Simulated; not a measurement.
# RuW: one candidate of a structure search, part 2 of 2

Where does this trial cell of RuW go when cell and atoms are let free?

DFT PBE, scalar-relativistic, plane waves, PAW. The steps go on from the part before.

## (4) Spin check on a coarse mesh

File input.yaml:

```yaml
crystal:
  lattice:
    - [-1.382512549, 2.3793003775, 2.4470756881]
    - [1.382512549, -2.3793003775, 2.4470756881]
    - [1.382512549, 2.3793003775, -2.4470756881]
  atoms:
    - { symbol: Ru, position: [0.0, 0.0, 0.0], spin: 1.0 }
    - { symbol: W, position: [0.5, 0.5, 0.0] }
basis:
  ecutwfc: 420
kpoints:
  mp_grid: { grid: [8, 8, 8] }
hamiltonian:
  xc: pbe
scf:
  occupations: { method: gaussian, width: 0.1 }
  lower_state_search: "off"
output:
  forces: true
  stress: true
  eigenvalues: true
  populations: true
magnetization:
  spin_polarized: true
```

Command:

```sh
$ dft run input.yaml --threads 1 --pin off --max-ram 2560MiB --backend cpu --events-out ev --progress --plain --runs-dir out
```

The program printed, cut to the lines that bear on the results:

```text
[...]
SCF converged after 14 iterations
Magnetization: -0.0000 μB (15.0000 up, 15.0000 down)
Absolute magnetization: 0.0000 μB (∫|ρ↑−ρ↓|, with the PAW one-centre terms)
Spin contamination: 0.0000 ħ² per cell (⟨S²⟩ above its minimum at these occupations)
Per-site moments (μB) at R_I (Å): [(-1.977211558427738e-6, 1.00941872134125), (3.7047599266781765e-7, 1.00941872134125)]
Free energy (F): -16262.102200 eV
[...]
E sigma→0 (E₀):  -16262.099304 eV
Entropy (-TS):   -0.005792 eV (-2.896 meV/atom)
Fermi energy:    20.793897 eV
[...]
--- Forces (eV/Å), atoms counted from 1 ---
  atom   1  Ru     0.00000000     0.00000000     0.00000000
  atom   2  W      0.00000000     0.00000000     0.00000000
[...]
--- Stress (GPa, compression-positive) ---
        2.596265       0.000000       0.000000
        0.000000      -3.394828       0.000000
        0.000000       0.000000       1.300490
  P = ⅓ Tr σ = 0.1673 GPa (1.673 kbar)
--- Band table (eV; the first three rows and the last of 190) ---
  k-point 0 ↑: bands = ["-53.5452", "-51.7198", "-22.0425", "-21.7650", "-21.4584", "-17.7323", "-17.7211", "-17.2445", "12.4472", "14.7834", "15.5397", "17.0420", "18.8755", "18.9257", "19.1768", "24.1021", "24.5347", "24.7455", "26.2892", "27.0789"]
[...]
--- Löwdin populations: 2 sites ---
  site symbol       q [e]    m [muB]
     0     Ru     16.1243    -0.0000
     1      W     13.6831     0.0000
  spilling = 0.006421 (of n_electrons = 30.000000)
```

Wall time 5.5 s (1 thread of Intel Xeon 6975P-C (Granite Rapids), shared host); peak memory 0.42 GiB.

Per atom:

| atom | Löwdin electrons |
| --- | --- |
| Ru1 | 16.12 |
| W2 | 13.68 |

The Löwdin counts miss 0.19 of the 30 electrons, which the atomic orbitals do not span, so they are no charges.

The same cell is solved with trial moments on Ru. The largest site moment that stays is 0.00 μB and the cell's total 0.00 μB. The workflow keeps spin only above 0.25 μB on a site, so the next run goes without spin.

## (5) Final relaxation

The end of the coarse run is made exact in the group found at a tolerance of 0.06 Å and reduced to its primitive cell.

File input.yaml:

```yaml
crystal:
  lattice:
    - [-1.382512549, 2.3793003775, 2.4470756881]
    - [1.382512549, -2.3793003775, 2.4470756881]
    - [1.382512549, 2.3793003775, -2.4470756881]
  atoms:
    - { symbol: Ru, position: [0.0, 0.0, 0.0] }
    - { symbol: W, position: [0.5, 0.5, 0.0] }
basis:
  ecutwfc: 420
kpoints:
  mp_grid: { grid: [22, 22, 22] }
hamiltonian:
  xc: pbe
scf:
  occupations: { method: gaussian, width: 0.1 }
output:
  forces: true
  stress: true
  eigenvalues: true
  write_density: true
  write_potential: true
  elf: true
  volumetric_format: npy
relax:
  adjacent_minimum: "off"
  f_tol: 0.01
  max_steps: 80
  cell: { stress_tol: 0.05 }
```

Command:

```sh
$ dft run input.yaml --threads 1 --pin off --max-ram 2560MiB --backend cpu --events-out ev --progress --plain --runs-dir out
```

The program printed:

```text
Warning: RAYON_NUM_THREADS=1 ignored (pool sized by the plan → 1); use --threads N
[... 9 set-up lines as earlier in the session ...]
Crystal: 2 atoms, lattice volume = 32.198 Å³
Basis set: ecut = 420 eV, 627 PW (Γ), exchange–correlation on 50×50×50 points (8 copies of the dense FFT grid, shifted against one another)
Bands: 19, of which v1, the nominal top of the filled ones, is band 15 counted from 1 (14 counted from 0)
[... 1 set-up line as earlier in the session ...]
Space group: Immm (ITA 71), of the structure as read, at distance tolerance 3.2e-5 Å
k-points: 1530 of 10648
[... 8 set-up lines as earlier in the session ...]
SCF iter   1: F=—  HF=-16262.086825 eV  |F-HF|=—  |Δ(HF+E_count)|=         —  Δρ=6.98e-3  dr2=1.75e-2  ethr=1.77e-3  ⟨swp⟩=5.0  Hψ=115706  notcnv=0
preconditioner: auto → Kerker (q_TF=auto, 2.696 Å⁻¹)  [metal: Δε(μ)=0.001 eV  Ē_g=5.096 eV  σ=0.100 eV  W_gap=0.01  n_scr=16 (ndim 8)  ℏωp=24.5 eV  f_vac=0.000  D(μ)=1.42/eV (n_scr^D=16)]
SCF iter   2: F=—  HF=-16262.086124 eV  |F-HF|=—  |Δ(HF+E_count)|=   7.00e-4  Δρ=3.94e-3  dr2=5.35e-3  ethr=5.83e-5  ⟨swp⟩=1.5  Hψ=42510  notcnv=0
SCF iter   3: F=—  HF=-16262.085549 eV  |F-HF|=—  |Δ(HF+E_count)|=   5.75e-4  Δρ=4.23e-4  dr2=2.49e-5  ethr=1.78e-5  ⟨swp⟩=2.1  Hψ=38156  notcnv=0
SCF iter   4: F=—  HF=-16262.085562 eV  |F-HF|=—  |Δ(HF+E_count)|=   1.23e-5  Δρ=1.12e-4  dr2=4.19e-6  ethr=8.29e-8  ⟨swp⟩=2.1  Hψ=50441  notcnv=0
SCF iter   5: F=—  HF=-16262.085561 eV  |F-HF|=—  |Δ(HF+E_count)|=   2.49e-7  Δρ=2.80e-5  dr2=2.23e-7  ethr=1.40e-8  ⟨swp⟩=2.1  Hψ=39131  notcnv=0
SCF iter   6: F=-16262.085562 eV  HF=-16262.085562 eV  |F-HF|=1.91e-9  |Δ(HF+E_count)|=   1.01e-8  Δρ=6.30e-6  dr2=9.83e-9  ethr=3.33e-10  ⟨swp⟩=8.6  Hψ=176720  notcnv=0
SCF 1 converged in 6 iterations: F = -16262.085562 eV  dr2 = 9.83e-9
relax step   1: F+E_penalty+E_count = -16262.08556151 eV  Δ(F+E_penalty+E_count) = +0.000e0 eV  max|allowed force component| = 0.000e0 eV/Å  Δτ_max = 0.0000 Å  P = -0.175 GPa  Ω = 32.198 Å³  (6 SCF iters, dr2 threshold 1.00e-7 eV, accepted)
Crystal: 2 atoms, lattice volume = 32.152 Å³
Basis set: ecut = 420 eV, 615 PW (Γ), exchange–correlation on 50×50×50 points (8 copies of the dense FFT grid, shifted against one another)
[... 2 set-up lines as earlier in the session ...]
iter 1 solved again at ethr=4.33e-6 eV; its pass at ethr=3.10e-3 eV (dr2=1.30e-3 eV) is discarded
SCF iter   1: F=—  HF=-16262.086512 eV  |F-HF|=—  |Δ(HF+E_count)|=         —  Δρ=2.29e-3  dr2=1.13e-3  ethr=4.33e-6  ⟨swp⟩=2.1  Hψ=173247  notcnv=0
preconditioner: auto → Kerker (q_TF=auto, 2.697 Å⁻¹)  [metal: Δε(μ)=0.002 eV  Ē_g=5.089 eV  σ=0.100 eV  W_gap=0.01  n_scr=16 (ndim 8)  ℏωp=24.5 eV  f_vac=0.000  D(μ)=1.44/eV (n_scr^D=16)]
SCF iter   2: F=—  HF=-16262.086306 eV  |F-HF|=—  |Δ(HF+E_count)|=   2.06e-4  Δρ=1.27e-3  dr2=3.86e-4  ethr=3.78e-6  ⟨swp⟩=1.0  Hψ=29070  notcnv=0
SCF iter   3: F=—  HF=-16262.086202 eV  |F-HF|=—  |Δ(HF+E_count)|=   1.04e-4  Δρ=1.89e-4  dr2=9.13e-6  ethr=1.29e-6  ⟨swp⟩=2.6  Hψ=42044  notcnv=0
SCF iter   4: F=—  HF=-16262.086204 eV  |F-HF|=—  |Δ(HF+E_count)|=   1.79e-6  Δρ=3.44e-5  dr2=2.87e-7  ethr=3.04e-8  ⟨swp⟩=1.9  Hψ=44583  notcnv=0
iter 5 did not close the SCF: its close was put off for the readings that it lacked (scf_convergence_deferred on its scf_iter line)
SCF iter   5: F=-16262.086204 eV  HF=-16262.086204 eV  |F-HF|=1.26e-9  |Δ(HF+E_count)|=   1.62e-8  Δρ=7.50e-6  dr2=1.26e-8  ethr=9.55e-10  ⟨swp⟩=2.0  Hψ=41619  notcnv=0
SCF iter   6: F=-16262.086204 eV  HF=-16262.086204 eV  |F-HF|=2.91e-11  |Δ(HF+E_count)|=   1.44e-9  Δρ=1.50e-6  dr2=3.79e-10  ethr=4.20e-11  ⟨swp⟩=5.8  Hψ=157752  notcnv=0
SCF 2 converged in 6 iterations: F = -16262.086204 eV  dr2 = 3.79e-10
relax step   2: F+E_penalty+E_count = -16262.08620389 eV  Δ(F+E_penalty+E_count) = -6.424e-4 eV  max|allowed force component| = 3.944e-31 eV/Å  Δτ_max = 0.0000 Å  P = +0.350 GPa  Ω = 32.152 Å³  energy of the carried Pulay correction = +2.971e-5 eV  (6 SCF iters, dr2 threshold 2.00e-7 eV, accepted)
Crystal: 2 atoms, lattice volume = 32.179 Å³
Basis set: ecut = 420 eV, 623 PW (Γ), exchange–correlation on 50×50×50 points (8 copies of the dense FFT grid, shifted against one another)
iter 1 solved again at ethr=5.15e-7 eV; its pass at ethr=3.10e-3 eV (dr2=1.54e-4 eV) is discarded
SCF iter   1: F=—  HF=-16262.088208 eV  |F-HF|=—  |Δ(HF+E_count)|=         —  Δρ=1.07e-3  dr2=2.64e-4  ethr=5.15e-7  ⟨swp⟩=3.0  Hψ=167141  notcnv=0
eigensolver tolerance schedule calibrated: the retry pair's looser diagonalisation under-reported the residual by θ = 0.42 (0.11/decade); ethr = c·dr2/N_el runs at the constant in force after the calibration composes with the one it found (an armed cap, an earlier calibration), c = 8.3e-2
preconditioner: auto → Kerker (q_TF=auto, 2.697 Å⁻¹)  [metal: Δε(μ)=0.002 eV  Ē_g=5.083 eV  σ=0.100 eV  W_gap=0.01  n_scr=16 (ndim 8)  ℏωp=24.5 eV  f_vac=0.000  D(μ)=1.42/eV (n_scr^D=16)]
SCF iter   2: F=—  HF=-16262.088159 eV  |F-HF|=—  |Δ(HF+E_count)|=   4.96e-5  Δρ=5.88e-4  dr2=8.60e-5  ethr=5.15e-7  ⟨swp⟩=1.0  Hψ=29070  notcnv=0
SCF iter   3: F=—  HF=-16262.088139 eV  |F-HF|=—  |Δ(HF+E_count)|=   1.92e-5  Δρ=8.81e-5  dr2=2.11e-6  ethr=2.37e-7  ⟨swp⟩=2.6  Hψ=43457  notcnv=0
iter 4 did not close the SCF: its close was put off for the readings that it lacked (scf_convergence_deferred on its scf_iter line)
SCF iter   4: F=-16262.088139 eV  HF=-16262.088139 eV  |F-HF|=7.31e-9  |Δ(HF+E_count)|=   3.75e-7  Δρ=1.65e-5  dr2=6.63e-8  ethr=5.82e-9  ⟨swp⟩=2.3  Hψ=45092  notcnv=0
iter 5 did not close the SCF: its close was put off for the readings that it lacked (scf_convergence_deferred on its scf_iter line)
SCF iter   5: F=-16262.088139 eV  HF=-16262.088139 eV  |F-HF|=4.40e-10  |Δ(HF+E_count)|=   2.82e-9  Δρ=3.53e-6  dr2=2.93e-9  ethr=1.83e-10  ⟨swp⟩=2.0  Hψ=41414  notcnv=0
SCF iter   6: F=-16262.088139 eV  HF=-16262.088139 eV  |F-HF|=7.09e-11  |Δ(HF+E_count)|=  1.46e-10  Δρ=6.89e-7  dr2=1.29e-10  ethr=8.08e-12  ⟨swp⟩=5.3  Hψ=155336  notcnv=0
SCF 3 converged in 6 iterations: F = -16262.088139 eV  dr2 = 1.29e-10
relax step   3: F+E_penalty+E_count = -16262.08813907 eV  Δ(F+E_penalty+E_count) = -1.935e-3 eV  max|allowed force component| = 5.049e-29 eV/Å  Δτ_max = 0.0000 Å  P = +0.021 GPa  Ω = 32.179 Å³  energy of the carried Pulay correction = +1.177e-5 eV  (6 SCF iters, dr2 threshold 2.00e-7 eV, accepted)
iter 1 solved again at ethr=3.18e-9 eV; its pass at ethr=3.10e-3 eV (dr2=9.54e-7 eV) is discarded
SCF iter   1: F=—  HF=-16262.088144 eV  |F-HF|=—  |Δ(HF+E_count)|=         —  Δρ=7.37e-5  dr2=1.75e-6  ethr=3.18e-9  ⟨swp⟩=2.9  Hψ=157409  notcnv=0
preconditioner: auto → Kerker (q_TF=auto, 2.697 Å⁻¹)  [metal: Δε(μ)=0.003 eV  Ē_g=5.081 eV  σ=0.100 eV  W_gap=0.02  n_scr=16 (ndim 8)  ℏωp=24.5 eV  f_vac=0.000  D(μ)=1.42/eV (n_scr^D=16)]
SCF iter   2: F=—  HF=-16262.088149 eV  |F-HF|=—  |Δ(HF+E_count)|=   4.31e-6  Δρ=4.10e-5  dr2=5.54e-7  ethr=3.18e-9  ⟨swp⟩=1.0  Hψ=29352  notcnv=0
iter 3 did not close the SCF: its close was put off for the readings that it lacked (scf_convergence_deferred on its scf_iter line)
SCF iter   3: F=-16262.088149 eV  HF=-16262.088149 eV  |F-HF|=1.61e-9  |Δ(HF+E_count)|=   1.63e-7  Δρ=4.94e-6  dr2=6.02e-9  ethr=1.85e-9  ⟨swp⟩=2.5  Hψ=43362  notcnv=0
iter 4 did not close the SCF: its close was put off for the readings that it lacked (scf_convergence_deferred on its scf_iter line)
SCF iter   4: F=-16262.088149 eV  HF=-16262.088149 eV  |F-HF|=7.28e-12  |Δ(HF+E_count)|=  9.28e-10  Δρ=9.73e-7  dr2=1.73e-10  ethr=2.01e-11  ⟨swp⟩=2.5  Hψ=50698  notcnv=0
iter 5 did not close the SCF: its close was put off for the readings that it lacked (scf_convergence_deferred on its scf_iter line)
SCF iter   5: F=-16262.088149 eV  HF=-16262.088149 eV  |F-HF|=5.46e-12  |Δ(HF+E_count)|=  1.27e-11  Δρ=1.76e-7  dr2=8.03e-12  ethr=1.00e-12  ⟨swp⟩=1.1  Hψ=29518  notcnv=0
SCF iter   6: F=-16262.088149 eV  HF=-16262.088149 eV  |F-HF|=7.28e-12  |Δ(HF+E_count)|=  1.82e-12  Δρ=4.06e-8  dr2=3.69e-13  ethr=1.00e-12  ⟨swp⟩=4.2  Hψ=120310  notcnv=0
SCF 4 converged in 6 iterations: F = -16262.088149 eV  dr2 = 3.69e-13
relax step   4: F+E_penalty+E_count = -16262.08814859 eV  Δ(F+E_penalty+E_count) = -9.524e-6 eV  max|allowed force component| = 1.780e-28 eV/Å  Δτ_max = 0.0000 Å  P = +0.012 GPa  Ω = 32.179 Å³  energy of the carried Pulay correction = +1.051e-5 eV  (6 SCF iters, dr2 threshold 1.09e-7 eV, accepted)
Initial wavefunctions: pseudopotential atomic-orbital guess (no wavefunctions were taken with the density)
iter 1 solved again at ethr=2.78e-8 eV; its pass at ethr=3.10e-3 eV (dr2=8.34e-6 eV) is discarded
SCF iter   1: F=—  HF=-16262.088132 eV  |F-HF|=—  |Δ(HF+E_count)|=         —  Δρ=3.91e-5  dr2=2.99e-8  ethr=2.78e-8  ⟨swp⟩=3.0  Hψ=208224  notcnv=0
preconditioner: auto → Kerker (q_TF=auto, 2.697 Å⁻¹)  [metal: Δε(μ)=0.004 eV  Ē_g=5.081 eV  σ=0.100 eV  W_gap=0.02  n_scr=16 (ndim 8)  ℏωp=24.5 eV  f_vac=0.000  D(μ)=1.42/eV (n_scr^D=16)]
SCF iter   2: F=—  HF=-16262.088136 eV  |F-HF|=—  |Δ(HF+E_count)|=   4.76e-6  Δρ=1.98e-5  dr2=7.04e-9  ethr=9.95e-11  ⟨swp⟩=2.2  Hψ=50159  notcnv=0
SCF iter   3: F=—  HF=-16262.088137 eV  |F-HF|=—  |Δ(HF+E_count)|=   1.98e-7  Δρ=1.20e-6  dr2=7.49e-11  ethr=2.35e-11  ⟨swp⟩=2.5  Hψ=51857  notcnv=0
iter 4 did not close the SCF: its close was put off for the readings that it lacked (scf_convergence_deferred on its scf_iter line)
SCF iter   4: F=-16262.088137 eV  HF=-16262.088137 eV  |F-HF|=1.82e-12  |Δ(HF+E_count)|=  4.20e-10  Δρ=1.51e-7  dr2=3.76e-12  ethr=1.00e-12  ⟨swp⟩=1.0  Hψ=29086  notcnv=0
iter 5 did not close the SCF: its close was put off for the readings that it lacked (scf_convergence_deferred on its scf_iter line)
SCF iter   5: F=-16262.088137 eV  HF=-16262.088137 eV  |F-HF|=3.64e-12  |Δ(HF+E_count)|=  1.82e-12  Δρ=3.45e-8  dr2=1.59e-13  ethr=1.00e-12  ⟨swp⟩=1.0  Hψ=29070  notcnv=0
iter 6 did not close the SCF: its close was put off for the readings that it lacked (scf_convergence_deferred on its scf_iter line)
SCF iter   6: F=-16262.088137 eV  HF=-16262.088137 eV  |F-HF|=0.00e0  |Δ(HF+E_count)|=    0.00e0  Δρ=9.08e-9  dr2=1.93e-14  ethr=1.00e-12  ⟨swp⟩=1.0  Hψ=29070  notcnv=0
iter 7 did not close the SCF: its close was put off for the readings that it lacked (scf_convergence_deferred on its scf_iter line)
SCF iter   7: F=-16262.088137 eV  HF=-16262.088137 eV  |F-HF|=3.64e-12  |Δ(HF+E_count)|=  3.64e-12  Δρ=2.58e-9  dr2=1.70e-15  ethr=1.00e-12  ⟨swp⟩=1.0  Hψ=29070  notcnv=0
SCF iter   8: F=-16262.088137 eV  HF=-16262.088137 eV  |F-HF|=3.64e-12  |Δ(HF+E_count)|=  7.28e-12  Δρ=7.93e-10  dr2=2.02e-16  ethr=1.00e-12  ⟨swp⟩=2.4  Hψ=87884  notcnv=0
SCF 5 converged in 8 iterations: F = -16262.088137 eV  dr2 = 2.02e-16
relax step   5: F+E_penalty+E_count = -16262.08813654 eV  Δ(F+E_penalty+E_count) = +1.205e-5 eV  max|allowed force component| = 1.949e-28 eV/Å  Δτ_max = 0.0000 Å  P = +0.013 GPa  Ω = 32.179 Å³  stress off target by 3.27e-2 GPa  SCF on the basis re-selected at this cell (its energy is not comparable with the rows above)  (8 SCF iters)
basis re-selected at this cell: Δ(F+E_penalty+E_count) = +1.205e-5 eV, ΔP = +0.000 GPa vs the last step (what re-selecting the basis moved, of the pressure what is left beyond the Pulay correction that the steps carried, after the strain that the cell walked since its last selection, with what the two solves' SCF thresholds leave and, on support functions, any second-order correction that the steps lacked; it is no measure of the basis error at this ecutwfc). This SCF's stress stands 3.27e-2 GPa from its target on what of the cell is left free (relax.cell.stress_tol is 5.00e-2 GPa) and its largest allowed force component is 1.95e-28 eV/Å (relax.f_tol is 1.00e-2 eV/Å): within both
SCF converged after 8 iterations
Free energy (F): -16262.088137 eV
Harris-Foulkes:  -16262.088137 eV  (|F-HF|=3.64e-12)
Internal energy: -16262.081012 eV  (E = F + TS)
E sigma→0 (E₀):  -16262.084574 eV
Entropy (-TS):   -0.007125 eV (-3.562 meV/atom)
Fermi energy:    20.841566 eV
--- Per-component energies (eV) ---
  E_band       = -199.231392
  E_kinetic    = 964.548254
  E_local      = -2143.663490  (includes V_loc(G=0)·N_el)
  E_nonlocal   = 346.753378
  E_hartree    = 728.896014
  E_xc         = -456.286388
  E_vxc        = -476.462806  (∫ρ·V_xc dr)
  E_paw        = -12024.278001  (= ΣΔE_a)
  E_vpaw       = -348.198507  (= ΣTr[D̂ρ^β])
  E_aug_tail   = -0.000249  (compensation charges beyond the density's cutoff)
  E_ewald      = -3678.050531
  E_smearing   = -0.007125  (= −TS)
  E_closure    = -0.000000  (closes the sum)
  Σ components = -16262.088137   (vs F -16262.088137, Δ=0.00e0)
--- Forces (eV/Å), atoms counted from 1 ---
  atom   1  Ru     0.00000000     0.00000000     0.00000000
  atom   2  W     -0.00000000     0.00000000     0.00000000
  max |Σ_I F_I| component: 2.75e-28 eV/Å
--- Stress (GPa, compression-positive) ---
        0.003001      -0.000000       0.000000
       -0.000000       0.001854      -0.000000
        0.000000      -0.000000       0.032697
  P = ⅓ Tr σ = 0.0125 GPa (0.125 kbar)
--- Band table (eV; the first three rows and the last of 1530) ---
  k-point 0: bands = ["-53.5276", "-51.7056", "-22.0461", "-21.7422", "-21.4528", "-17.7390", "-17.6810", "-17.2448", "12.4601", "14.7931", "15.5345", "17.0622", "18.7732", "18.8459", "19.3480", "24.1353", "24.5016", "24.8099", "26.3387"]
  k-point 1: bands = ["-53.5265", "-51.7050", "-22.0459", "-21.7404", "-21.4610", "-17.7377", "-17.6819", "-17.2609", "12.5390", "14.8324", "15.5624", "17.1422", "18.7395", "18.7524", "19.3871", "24.1074", "24.4201", "24.4256", "26.1345"]
  k-point 2: bands = ["-53.5231", "-51.7033", "-22.0453", "-21.7357", "-21.4851", "-17.7337", "-17.6839", "-17.3075", "12.7690", "14.9454", "15.6448", "17.3768", "18.5013", "18.6130", "19.5451", "23.5329", "24.0094", "24.2306", "25.9823"]
  k-point 1529: bands = ["-53.5138", "-51.7146", "-22.1211", "-21.8090", "-21.4672", "-17.7413", "-17.6882", "-17.2462", "15.0422", "16.0652", "16.5835", "19.6697", "19.7617", "19.8903", "20.2378", "20.5126", "20.9629", "22.3052", "24.1223"]
--- Relaxed structure (4 steps of the walk, 4 accepted, 1 SCFs on fresh bases) ---
  F+E_penalty+E_count = -16262.08813654 eV   max|allowed force component| = 1.949e-28 eV/Å   (the final SCF, on the basis selected at the relaxed cell)
  cell:  # Å, volume = 32.1787 Å³
    - [-1.3912675802810617, 2.3616718377510133, 2.4483759655567994]
    - [1.3912675802810617, -2.3616718377510133, 2.4483759655567994]
    - [1.3912675802810617, 2.3616718377510133, -2.4483759655567994]
  atoms:
    - { symbol: Ru, position: [0.0, 0.0, 0.0] }
    - { symbol: W, position: [0.5000000000000001, 0.5000000000000001, 0.0] }
```

Run time: 2.1 min. Hardware: 1 thread of Intel Xeon 6975P-C (Granite Rapids), shared host; peak memory 1.1 GiB.

Relaxation path:

```
step  E - E(step 1) (eV/cell)  largest force component (eV/Å)  pressure (GPa)  volume (Å³)
   1                   0.0000                          0.0000           -0.18        32.20
   2                  -0.0006                          0.0000            0.35        32.15
   3                  -0.0026                          0.0000            0.02        32.18
   4                  -0.0026                          0.0000            0.01        32.18
   5                  -0.0026                          0.0000            0.01        32.18
```

Step 1 is the start. Step 5 repeats the geometry before it on a plane-wave basis chosen anew for that cell, so its energy need not be comparable with the rows above.

Lengths and angles in the start's conventional setting:

|  | before | after | change |
| --- | --- | --- | --- |
| a (Å) | 2.765 | 2.783 | +0.6 % |
| b (Å) | 4.759 | 4.723 | -0.7 % |
| c (Å) | 4.894 | 4.897 | +0.1 % |
| volume (Å³/atom) | 16.10 | 16.09 | -0.1 % |
| shortest distance (Å) | 2.447 | 2.448 | +0.1 % |
| space group (0.01 Å) | Immm | Immm | same |

The run keeps the 8 symmetry operations of the start, so it could not have lowered the symmetry.

Axes a, b and c in the maps are those of this run's conventional cell (a, b, c = 2.783, 4.723, 4.897 Å).

Density in a lattice plane of the grid's cell (edges 2.78 and 4.90 Å, at 0.000 of the third edge), which holds Ru and W.

Ten even steps from ' ' (0.18 e/Å³) to '@' (10.14 e/Å³):
```
@@%%**--..          ..--**%%
**++==::              ::==++
::::..                  ..::
                            
                            
                            
::::..                  ..::
====--..              ..--==
======--..          ..--====
--==++--..          ..--++==
======--..          ..--====
====--..              ..--==
::::..                  ..::
                            
                            
                            
::::..                  ..::
**++==::              ::==++
@@%%**--..          ..--**%%
@@@@##==..          ..==##@@
```
Columns run along the first of these edges and rows up along the second, over one cell in 14 and 20 even steps from the bottom left corner. Atoms in the plane (fractional): Ru at (0.00, 0.00), W at (0.00, 0.50).

ELF in the same plane.

Ten even steps from ' ' (0.04) to '@' (0.74):
```
++**%%%%++::::--::::++%%%%**
%%%%%%**--::::--::::--**%%%%
####++==::::::--::::::==++##
====----------------------==
----------------------------
++==--::::::------::::::--==
@@%%**--..::------::..--**%%
@@@@%%**--::--==--::--**%%@@
--++%%@@**--==++==--**@@%%++
  ..##@@%%====++====%%@@##..
--++%%@@**--==++==--**@@%%++
@@@@%%**--::--==--::--**%%@@
@@%%**--..::------::..--**%%
++==--::::::------::::::--==
----------------------------
====----------------------==
####++==::::::--::::::==++##
%%%%%%**--::::--::::--**%%%%
++**%%%%++::::--::::++%%%%**
..==%%%%**--::--::--**%%%%==
```
Columns run along the first of these edges and rows up along the second, over one cell in 14 and 20 even steps from the bottom left corner. Atoms in the plane (fractional): Ru at (0.00, 0.00), W at (0.00, 0.50).

Both are smooth fields of the valence electrons: close to the nuclei they are not physical.

The highest ELF values outside the cores: 0.46 between the atoms, 1.5 Å from W; 0.46 on the W–W line, 1.4 Å from W.

## (6) Summary of results

This closing draws on all 2 parts. Changes of volume or cell count from the first structure of part 1.

| quantity | value |
| --- | --- |
| symmetry at the end (tolerance 0.05 Å) | space group Immm (No. 71) |
| conventional cell | a = 2.783 Å, b = 4.723 Å, c = 4.897 Å, α = 90.00°, β = 90.00°, γ = 90.00° |
| volume | 16.09 Å³/atom |
| energy over the elements | +0.72 eV/atom |
| gap on the mesh | none (metal) |

In words: The space group Immm (No. 71) is kept, and the volume per atom shrinks by 7.8 % from the first guess. The formation energy is positive, so the separate elements lie lower. No finished test with a distortion of lower symmetry is shown, so the end may be a saddle point. The runs treat W without spin-orbit coupling. Other magnetic orders were not searched.
